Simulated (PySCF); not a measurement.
# SnH2Cl (SMILES [Cl][SnH2]): UM06-2X/STO-3G

What is the vertical ionisation energy of SnH2Cl at UM06-2X/STO-3G? 

The results are computed with PySCF 2.14.0.

7 further runs of the same task are left out: 1 that didn't finish, 6 set aside as unsound or not needed.

## 1. The molecule

The species is SnH2Cl (4 atoms), meant as a doublet with charge 0. As SMILES, `[Cl][SnH2]`. The coordinates come from a PBE0-D4/def2-TZVP relaxation.

Bond lengths: Cl1–Sn2 2.343 Å, Sn2–H3 1.723 Å, Sn2–H4 1.723 Å. Angles: Cl1–Sn2–H3 105.0°, Cl1–Sn2–H4 105.0°, H3–Sn2–H4 111.9°.

## 2. The energy at UM06-2X/STO-3G

The input, geometry.xyz:

```xyz
4

Cl    -1.882600     0.398400    -0.585000
Sn     0.380000    -0.179600    -0.397100
H      0.412500    -1.500000     0.709600
H      1.145500     1.221000     0.252100
```

The input, calc.py:

```python
from pyscf import gto, dft

system = gto.M(
    atom='geometry.xyz',
    spin=1,
    verbose=3,
    basis='sto-3g',
    max_memory=1860,
)

mf = dft.UKS(system)
mf.xc = 'm06-2x'
mf.grids.level = 5
mf.conv_tol = 1e-10
mf.kernel()
if not mf.converged:
    mf = mf.newton().run(mf.mo_coeff, mf.mo_occ)

energy = mf.e_tot
print('E(%s) = %.9f' % ('M06-2X', energy))
```

On the command line:

```console
$ OMP_NUM_THREADS=1 python calc.py
```

Output:

```text
WARN: HOMO -0.461309184624399 >= LUMO -0.461309184624377

converged SCF energy = -6421.9418785531  <S^2> = 0.75153048  2S+1 = 2.0015299
E(M06-2X) = -6421.941878553
```

Wall time 12 s (1 thread of Arm Neoverse V2, shared host); peak memory 0.29 GiB.

## 3. The singlet cation

The input, calc.py:

```python
from pyscf import gto, dft

system = gto.M(
    atom='''
Cl  -1.882600   0.398400  -0.585000
Sn   0.380000  -0.179600  -0.397100
H    0.412500  -1.500000   0.709600
H    1.145500   1.221000   0.252100
''',
    verbose=3,
    charge=1,
    basis='sto-3g',
    max_memory=1860,
)

myscf = dft.RKS(system)
myscf.xc = 'm06-2x'
myscf.conv_tol = 1e-10
myscf.grids.level = 5
myscf.kernel()
if not myscf.converged:
    myscf = myscf.newton().run(myscf.mo_coeff, myscf.mo_occ)

e_tot = myscf.e_tot
print('E(%s) = %.9f' % ('M06-2X', e_tot))
```

On the command line:

```console
$ OMP_NUM_THREADS=1 python calc.py
```

Output:

```text
converged SCF energy = -6421.68657636376
E(M06-2X) = -6421.686576364
```

It took 6.3 s on 1 thread of Arm Neoverse V2, shared host; peak memory 0.28 GiB.

## 4. Results

At UM06-2X/STO-3G:

| quantity | value |
| --- | --- |
| doublet SnH2Cl: total energy | -6421.94188 Eh |
| doublet SnH2Cl: dipole moment | 3.50 D |
| doublet SnH2Cl: HOMO energy (highest over α and β) | -5.01 eV |
| doublet SnH2Cl: LUMO energy (lowest over α and β) | 0.79 eV |
| doublet SnH2Cl: ⟨S²⟩ | 0.752 |
| singlet cation: total energy | -6421.68658 Eh |
| singlet cation: HOMO energy | -14.27 eV |
| singlet cation: LUMO energy | -8.58 eV |
| singlet cation: HOMO–LUMO gap | 5.69 eV |
| vertical ionisation energy (to the singlet cation) | 6.947 eV |

In words: The vertical ionisation energy comes to 6.95 eV (160 kcal/mol). Only the singlet of the ionised species was computed; a triplet could lie lower. In a minimal basis such a difference can be off by several eV, whatever the method. Relativity is left out (doublet SnH2Cl) although the molecule holds a heavy atom. Relativity is left out (singlet cation) although the molecule holds a heavy atom.
